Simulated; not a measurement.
# Sb2Pt3: one candidate structure, part 3 of 4

Aim: relax Sb2Pt3 from this start, Zr3Ga2 type (P4/mbm, No. 127), and see where it ends.

DFT PBE, scalar-relativistic, plane waves, PAW. Earlier steps stand in the parts before.

## 4. Coarse relaxation

File input.yaml:

```yaml
crystal:
  lattice:
    - [7.4033030181, 0.0, 0.0]
    - [0.0, 7.4033030181, 0.0]
    - [0.0, 0.0, 3.6191736263]
  atoms:
    - { symbol: Sb, position: [0.3307656524, 0.8307656524, 0.0] }
    - { symbol: Sb, position: [0.1692343476, 0.3307656524, 0.0] }
    - { symbol: Sb, position: [0.6692343476, 0.1692343476, 0.0] }
    - { symbol: Sb, position: [0.8307656524, 0.6692343476, 0.0] }
    - { symbol: Pt, position: [0.0, 0.0, 0.0] }
    - { symbol: Pt, position: [0.5, 0.5, 0.0] }
    - { symbol: Pt, position: [0.134552747, 0.634552747, 0.5] }
    - { symbol: Pt, position: [0.365447253, 0.134552747, 0.5] }
    - { symbol: Pt, position: [0.865447253, 0.365447253, 0.5] }
    - { symbol: Pt, position: [0.634552747, 0.865447253, 0.5] }
basis:
  ecutwfc: 420
kpoints:
  mp_grid: { grid: [4, 4, 6] }
hamiltonian:
  xc: pbe
scf:
  occupations: { method: gaussian, width: 0.1 }
  lower_state_search: "off"
output:
  forces: true
  stress: true
  eigenvalues: true
relax:
  adjacent_minimum: "off"
  f_tol: 0.04
  max_steps: 70
  cell: { stress_tol: 0.4 }
```

The run is started by

```console
> dft run input.yaml --threads 1 --pin off --max-ram 2560MiB --backend cpu --events-out ev --progress --plain --runs-dir out
```

Output:

```text
Warning: RAYON_NUM_THREADS=1 ignored (pool sized by the plan → 1); use --threads N
Engine: dft, x86_64-unknown-linux-gnu
Pseudopotentials: kind: paw
Pseudopotential: Sb, paw, valence charge 15, recommended cutoff 420 eV (normal), Sb.paw
Pseudopotential: Pt, paw, valence charge 18, recommended cutoff 420 eV (normal), Pt.paw
Functional definition: PBE
  parameter kappa = 0.804
  parameter beta = 0.06672455060314922
  exchange = pbe_x(kappa = kappa, mu = beta*pi^2/3)
  correlation = pbe_c(beta = beta)
Crystal: 10 atoms, lattice volume = 198.363 Å³
Basis set: ecut = 420 eV, 3869 PW (Γ), exchange–correlation on 100×100×50 points (8 copies of the dense FFT grid, shifted against one another)
Bands: 101, of which v1, the nominal top of the filled ones, is band 84 counted from 1 (83 counted from 0)
Symmetry: 16 space group operations
Space group: P4/mbm (ITA 127), of the structure as read, at distance tolerance 5.8e-5 Å
k-points: 24 of 96
Non-local potential: Sb, projectors of the file, l = 0: 2, l = 1: 2, l = 2: 2, l = 3: 2
Non-local potential: Pt, projectors of the file, l = 0: 3, l = 1: 2, l = 2: 2, l = 3: 1
PAW form: soft (Blöchl's): semilocal exchange-correlation on the pseudo side does not see the compensation charge
PAW one-centre angular grid: Sb, 590 points (default); XC on 64 Gauss nodes
PAW one-centre angular grid: Pt, 590 points (default); XC on 64 Gauss nodes
Initial density: superposition of atomic densities (neutral atoms: chi_scale 0, normalization atom), corrected by the library's trained network
Initial wavefunctions: pseudopotential atomic-orbital guess
Functional: x = pbe(κ = 0.804, μ = 0.2195149727645171), c = pbe(β = 0.06672455060314922)
SCF iter   1: F=—  HF=-101075.877945 eV  |F-HF|=—  |Δ(HF+E_count)|=         —  Δρ=5.27e-3  dr2=3.15e-2  ethr=1.77e-3  ⟨swp⟩=5.9  Hψ=8986  notcnv=0  defer=20
preconditioner: auto → Kerker (q_TF=auto, 2.654 Å⁻¹)  [metal: Δε(μ)=0.015 eV  Ē_g=7.808 eV  σ=0.100 eV  W_gap=0.08  n_scr=70 (ndim 8)  ℏωp=23.6 eV  f_vac=0.000  D(μ)=10.79/eV (n_scr^D=102)]
SCF iter   2: F=—  HF=-101075.877558 eV  |F-HF|=—  |Δ(HF+E_count)|=   3.87e-4  Δρ=2.94e-3  dr2=1.22e-2  ethr=1.88e-5  ⟨swp⟩=2.0  Hψ=2889  notcnv=0  defer=24
SCF iter   3: F=—  HF=-101075.877026 eV  |F-HF|=—  |Δ(HF+E_count)|=   5.32e-4  Δρ=4.32e-4  dr2=4.82e-4  ethr=7.29e-6  ⟨swp⟩=2.0  Hψ=3149  notcnv=0  defer=24
SCF iter   4: F=—  HF=-101075.876985 eV  |F-HF|=—  |Δ(HF+E_count)|=   4.08e-5  Δρ=1.22e-4  dr2=4.27e-5  ethr=2.87e-7  ⟨swp⟩=2.2  Hψ=3376  notcnv=0  defer=24
SCF iter   5: F=—  HF=-101075.876982 eV  |F-HF|=—  |Δ(HF+E_count)|=   3.67e-6  Δρ=4.22e-5  dr2=4.91e-6  ethr=2.54e-8  ⟨swp⟩=2.1  Hψ=3266  notcnv=0  defer=24
SCF iter   6: F=—  HF=-101075.876982 eV  |F-HF|=—  |Δ(HF+E_count)|=   5.47e-8  Δρ=1.23e-5  dr2=3.86e-7  ethr=2.92e-9  ⟨swp⟩=2.0  Hψ=3138  notcnv=0  defer=24
SCF iter   7: F=-101075.876982 eV  HF=-101075.876982 eV  |F-HF|=9.15e-9  |Δ(HF+E_count)|=   1.15e-8  Δρ=3.34e-6  dr2=3.49e-8  ethr=5.95e-11  ⟨swp⟩=8.9  Hψ=10226  notcnv=0
SCF 1 converged in 7 iterations: F = -101075.876982 eV  dr2 = 3.49e-8
relax step   1: F+E_penalty+E_count = -101075.87698173 eV  Δ(F+E_penalty+E_count) = +0.000e0 eV  max|allowed force component| = 1.911e-2 eV/Å  Δτ_max = 0.0000 Å  P = +0.148 GPa  Ω = 198.363 Å³  (7 SCF iters, dr2 threshold 1.00e-7 eV, accepted)
Initial density: handed on by an earlier stage of this run
Initial wavefunctions: pseudopotential atomic-orbital guess (no wavefunctions were taken with the density)
iter 1 solved again at ethr=6.40e-8 eV; its pass at ethr=3.10e-3 eV (dr2=1.08e-4 eV) is discarded
SCF iter   1: F=—  HF=-101075.876980 eV  |F-HF|=—  |Δ(HF+E_count)|=         —  Δρ=3.49e-6  dr2=3.74e-8  ethr=6.40e-8  ⟨swp⟩=3.9  Hψ=15101  notcnv=0
preconditioner: auto → Kerker (q_TF=auto, 2.654 Å⁻¹)  [metal: Δε(μ)=0.006 eV  Ē_g=7.787 eV  σ=0.100 eV  W_gap=0.03  n_scr=70 (ndim 8)  ℏωp=23.6 eV  f_vac=0.000  D(μ)=10.75/eV (n_scr^D=102)]
SCF iter   2: F=—  HF=-101075.876982 eV  |F-HF|=—  |Δ(HF+E_count)|=   1.96e-6  Δρ=2.34e-6  dr2=1.97e-8  ethr=2.22e-11  ⟨swp⟩=2.8  Hψ=4549  notcnv=0
iter 3 did not close the SCF: its close was put off for the readings that it lacked (scf_convergence_deferred on its scf_iter line)
SCF iter   3: F=-101075.876982 eV  HF=-101075.876982 eV  |F-HF|=5.38e-10  |Δ(HF+E_count)|=   1.11e-9  Δρ=8.47e-7  dr2=2.09e-9  ethr=1.17e-11  ⟨swp⟩=2.0  Hψ=2967  notcnv=0
iter 4 did not close the SCF: its close was put off for the readings that it lacked (scf_convergence_deferred on its scf_iter line)
SCF iter   4: F=-101075.876982 eV  HF=-101075.876982 eV  |F-HF|=0.00e0  |Δ(HF+E_count)|=  5.82e-11  Δρ=3.66e-7  dr2=2.16e-10  ethr=1.24e-12  ⟨swp⟩=2.0  Hψ=3339  notcnv=0
iter 5 did not close the SCF: its close was put off for the readings that it lacked (scf_convergence_deferred on its scf_iter line)
SCF iter   5: F=-101075.876982 eV  HF=-101075.876982 eV  |F-HF|=1.46e-11  |Δ(HF+E_count)|=  1.46e-11  Δρ=8.80e-8  dr2=1.77e-11  ethr=1.00e-12  ⟨swp⟩=1.0  Hψ=2424  notcnv=0
iter 6 did not close the SCF: its close was put off for the readings that it lacked (scf_convergence_deferred on its scf_iter line)
SCF iter   6: F=-101075.876982 eV  HF=-101075.876982 eV  |F-HF|=1.46e-11  |Δ(HF+E_count)|=    0.00e0  Δρ=1.93e-8  dr2=6.56e-13  ethr=1.00e-12  ⟨swp⟩=1.0  Hψ=2424  notcnv=0
SCF iter   7: F=-101075.876982 eV  HF=-101075.876982 eV  |F-HF|=4.37e-11  |Δ(HF+E_count)|=  1.46e-11  Δρ=5.52e-9  dr2=5.54e-14  ethr=1.00e-12  ⟨swp⟩=1.2  Hψ=5046  notcnv=0
SCF 2 converged in 7 iterations: F = -101075.876982 eV  dr2 = 5.54e-14
relax step   2: F+E_penalty+E_count = -101075.87698174 eV  Δ(F+E_penalty+E_count) = -1.113e-8 eV  max|allowed force component| = 1.911e-2 eV/Å  Δτ_max = 0.0000 Å  P = +0.148 GPa  Ω = 198.363 Å³  stress off target by 2.92e-1 GPa  SCF on the basis re-selected at this cell (its energy is not comparable with the rows above)  (7 SCF iters)
basis re-selected at this cell: Δ(F+E_penalty+E_count) = -1.113e-8 eV, ΔP = -0.000 GPa vs the last step (what re-selecting the basis moved, of the pressure what is left beyond the Pulay correction that the steps carried, after the strain that the cell walked since its last selection, with what the two solves' SCF thresholds leave and, on support functions, any second-order correction that the steps lacked; it is no measure of the basis error at this ecutwfc). This SCF's stress stands 2.92e-1 GPa from its target on what of the cell is left free (relax.cell.stress_tol is 4.00e-1 GPa) and its largest allowed force component is 1.91e-2 eV/Å (relax.f_tol is 4.00e-2 eV/Å): within both
SCF converged after 7 iterations
Free energy (F): -101075.876982 eV
Harris-Foulkes:  -101075.876982 eV  (|F-HF|=4.37e-11)
Internal energy: -101075.823249 eV  (E = F + TS)
E sigma→0 (E₀):  -101075.850115 eV
Entropy (-TS):   -0.053733 eV (-5.373 meV/atom)
Fermi energy:    16.817024 eV
--- Per-component energies (eV) ---
  E_band       = -1721.259412
  E_kinetic    = 4668.409722
  E_local      = -16328.211679  (includes V_loc(G=0)·N_el)
  E_nonlocal   = 2663.659679
  E_hartree    = 6603.357305
  E_xc         = -2124.802111
  E_vxc        = -2202.511706  (∫ρ·V_xc dr)
  E_paw        = -75038.145569  (= ΣΔE_a)
  E_vpaw       = -3729.321236  (= ΣTr[D̂ρ^β])
  E_aug_tail   = 0.001206  (compensation charges beyond the density's cutoff)
  E_ewald      = -21520.091802
  E_smearing   = -0.053733  (= −TS)
  E_closure    = 0.000000  (closes the sum)
  Σ components = -101075.876982   (vs F -101075.876982, Δ=0.00e0)
--- Forces (eV/Å), atoms counted from 1 ---
  atom   1  Sb     0.01910787     0.01910787    -0.00000000
  atom   2  Sb    -0.01910787     0.01910787    -0.00000000
  atom   3  Sb    -0.01910787    -0.01910787     0.00000000
  atom   4  Sb     0.01910787    -0.01910787     0.00000000
  atom   5  Pt    -0.00000000    -0.00000000    -0.00000000
  atom   6  Pt    -0.00000000    -0.00000000    -0.00000000
  atom   7  Pt    -0.00542400    -0.00542400     0.00000000
  atom   8  Pt     0.00542400    -0.00542400     0.00000000
  atom   9  Pt     0.00542400     0.00542400    -0.00000000
  atom  10  Pt    -0.00542400     0.00542400    -0.00000000
  max |Σ_I F_I| component: 1.56e-17 eV/Å
--- Stress (GPa, compression-positive) ---
        0.292153       0.000000      -0.000000
        0.000000       0.292153      -0.000000
       -0.000000      -0.000000      -0.140096
  P = ⅓ Tr σ = 0.1481 GPa (1.481 kbar)
--- Band table (eV; the first three rows and the last of 24) ---
  k-point 0: bands = ["-81.2580", "-81.2580", "-81.2535", "-81.2535", "-80.9807", "-80.9807", "-35.6794", "-35.6775", "-35.5713", "-35.5713", "-35.5396", "-35.5395", "-35.5294", "-35.5294", "-35.4297", "-35.4297", "-35.4151", "-35.4140", "-35.3886", "-35.3886", "-35.3841", "-35.3841", "-34.9921", "-34.9919", "-12.6564", "-12.6474", "-12.6449", "-12.6449", "-12.6436", "-12.6378", "-12.6365", "-12.6353", "-12.6353", "-12.6350", "-12.6229", "-12.6208", "-12.6208", "-12.6149", "-12.6149", "-12.6098", "-12.6097", "-12.6074", "-12.6074", "-12.6056", "4.2988", "6.2527", "6.2910", "6.2910", "9.1769", "10.3067", "11.1668", "11.1668", "11.9406", "12.1102", "12.3394", "12.5158", "12.5544", "12.7610", "12.7610", "12.9045", "12.9045", "13.3158", "13.5113", "13.7615", "13.7934", "13.8519", "14.0431", "14.0431", "14.1380", "14.1380", "14.1449", "14.3194", "14.4559", "14.6791", "14.9159", "14.9196", "14.9196", "15.1072", "15.2315", "15.2315", "15.2565", "15.2565", "16.1702", "16.5812", "18.3744", "18.7474", "18.7474", "19.8596", "20.1644", "20.4834", "20.4834", "20.5441", "20.5441", "20.8372", "22.9028", "23.1211", "23.4066", "23.4066", "23.7412", "24.1516", "24.1516"]
  k-point 1: bands = ["-81.2580", "-81.2579", "-81.2534", "-81.2534", "-80.9806", "-80.9806", "-35.6790", "-35.6775", "-35.5710", "-35.5710", "-35.5422", "-35.5421", "-35.5322", "-35.5322", "-35.4284", "-35.4284", "-35.4151", "-35.4138", "-35.3883", "-35.3883", "-35.3851", "-35.3851", "-34.9941", "-34.9941", "-12.6480", "-12.6438", "-12.6425", "-12.6410", "-12.6380", "-12.6380", "-12.6365", "-12.6365", "-12.6346", "-12.6339", "-12.6233", "-12.6196", "-12.6196", "-12.6146", "-12.6146", "-12.6115", "-12.6099", "-12.6099", "-12.6095", "-12.6079", "4.6122", "6.3719", "6.4992", "6.4992", "9.5540", "10.3389", "11.4228", "11.4228", "11.6580", "12.0081", "12.1407", "12.1731", "12.3706", "12.3706", "12.6924", "12.9839", "12.9839", "13.1158", "13.2504", "13.7672", "13.9112", "13.9112", "14.0731", "14.0765", "14.0765", "14.3110", "14.3266", "14.4604", "14.5172", "14.7509", "14.7509", "14.9539", "15.1100", "15.1100", "15.2281", "15.2703", "15.4479", "15.8339", "15.8339", "16.1299", "18.0057", "18.0057", "18.6247", "18.8298", "19.3025", "19.3025", "20.3764", "20.8669", "21.4486", "21.9069", "21.9069", "22.3372", "22.5885", "22.5885", "23.5866", "24.4204", "24.6862"]
  k-point 2: bands = ["-81.2579", "-81.2579", "-81.2534", "-81.2534", "-80.9806", "-80.9806", "-35.6783", "-35.6773", "-35.5705", "-35.5705", "-35.5477", "-35.5471", "-35.5376", "-35.5376", "-35.4256", "-35.4256", "-35.4149", "-35.4134", "-35.3878", "-35.3878", "-35.3871", "-35.3871", "-34.9983", "-34.9981", "-12.6518", "-12.6441", "-12.6415", "-12.6415", "-12.6389", "-12.6351", "-12.6279", "-12.6247", "-12.6247", "-12.6241", "-12.6203", "-12.6168", "-12.6168", "-12.6150", "-12.6147", "-12.6147", "-12.6124", "-12.6113", "-12.6113", "-12.6091", "5.4468", "6.6279", "7.0066", "7.0066", "10.3575", "10.4779", "10.5890", "11.1652", "11.4696", "11.4696", "11.9638", "12.0829", "12.1204", "12.1204", "12.7307", "13.0278", "13.0278", "13.0463", "13.3337", "13.6130", "13.6130", "13.8575", "14.0321", "14.0321", "14.0956", "14.5261", "14.5520", "14.5716", "14.8273", "14.8273", "14.8991", "15.1207", "15.1668", "15.1668", "15.2611", "15.7370", "16.1703", "16.2360", "16.2360", "16.7212", "16.7987", "16.7987", "16.8122", "18.1446", "19.1469", "19.1469", "19.4814", "19.4999", "20.4032", "20.4032", "20.9726", "21.7336", "22.7291", "23.0490", "23.0490", "24.2512", "24.3970"]
  k-point 23: bands = ["-81.2579", "-81.2579", "-81.2533", "-81.2533", "-80.9805", "-80.9805", "-35.6775", "-35.6775", "-35.5703", "-35.5703", "-35.5508", "-35.5508", "-35.5395", "-35.5395", "-35.4243", "-35.4243", "-35.4138", "-35.4138", "-35.3881", "-35.3881", "-35.3877", "-35.3877", "-35.0003", "-35.0003", "-12.6504", "-12.6504", "-12.6434", "-12.6434", "-12.6340", "-12.6340", "-12.6279", "-12.6279", "-12.6170", "-12.6170", "-12.6168", "-12.6168", "-12.6161", "-12.6161", "-12.6144", "-12.6144", "-12.6122", "-12.6122", "-12.6066", "-12.6066", "6.7972", "6.7972", "6.8026", "6.8026", "10.0817", "10.0817", "11.2796", "11.2796", "11.4971", "11.4971", "11.7586", "11.7586", "12.0415", "12.0415", "12.4111", "12.4111", "13.0828", "13.0828", "13.4756", "13.4756", "13.5067", "13.5067", "14.4762", "14.4762", "14.4942", "14.4942", "14.7546", "14.7546", "14.8868", "14.8868", "15.1379", "15.1379", "15.1472", "15.1472", "15.1787", "15.1787", "16.0435", "16.0435", "16.4684", "16.4684", "17.5953", "17.5953", "17.7253", "17.7253", "18.5248", "18.5248", "19.2781", "19.2781", "19.3349", "19.3349", "21.2218", "21.2218", "22.1358", "22.1358", "22.3873", "22.3873", "23.4197"]
--- Relaxed structure (1 steps of the walk, 1 accepted, 1 SCFs on fresh bases) ---
  F+E_penalty+E_count = -101075.87698174 eV   max|allowed force component| = 1.911e-2 eV/Å   (the final SCF, on the basis selected at the relaxed cell)
  cell:  # Å, volume = 198.3629 Å³
    - [7.4033030181, 0.0, 0.0]
    - [0.0, 7.4033030181, 0.0]
    - [0.0, 0.0, 3.6191736263]
  atoms:
    - { symbol: Sb, position: [0.33076565240000005, 0.8307656524, 0.0] }
    - { symbol: Sb, position: [0.16923434760000003, 0.33076565240000005, 0.0] }
    - { symbol: Sb, position: [0.6692343476, 0.16923434760000003, 0.0] }
    - { symbol: Sb, position: [0.8307656524, 0.6692343476, 0.0] }
    - { symbol: Pt, position: [0.0, 0.0, 0.0] }
    - { symbol: Pt, position: [0.5, 0.5, 0.0] }
    - { symbol: Pt, position: [0.134552747, 0.6345527470000001, 0.5000000000000001] }
    - { symbol: Pt, position: [0.365447253, 0.134552747, 0.5000000000000001] }
    - { symbol: Pt, position: [0.8654472530000001, 0.365447253, 0.5000000000000001] }
    - { symbol: Pt, position: [0.6345527470000001, 0.8654472530000001, 0.5000000000000001] }
```

Wall time 2.3 min (1 thread of an x86-64 CPU, shared host); peak memory 0.78 GiB.

Relaxation path:

| step | E - E(step 1) (eV/cell) | largest force component (eV/Å) | pressure (GPa) | volume (Å³) |
| --- | --- | --- | --- | --- |
| 1 | 0.0000 | 0.0191 | 0.15 | 198.36 |
| 2 | 0.0000 | 0.0191 | 0.15 | 198.36 |

Step 1 is the start. Step 2 repeats the geometry before it on a plane-wave basis chosen anew for that cell, so its energy need not be comparable with the rows above.

|  | before | after | change |
| --- | --- | --- | --- |
| a (Å) | 7.403 | 7.403 | 0.0 % |
| b (Å) | 7.403 | 7.403 | 0.0 % |
| c (Å) | 3.619 | 3.619 | 0.0 % |
| volume (Å³/atom) | 19.84 | 19.84 | 0.0 % |
| shortest distance (Å) | 2.738 | 2.738 | 0.0 % |
| space group (0.01 Å) | P4/mbm | P4/mbm | same |

Forces and stress were held to the start's 16 operations: a distortion of lower symmetry was not tested.

(Part 3 of 4 ends here.)
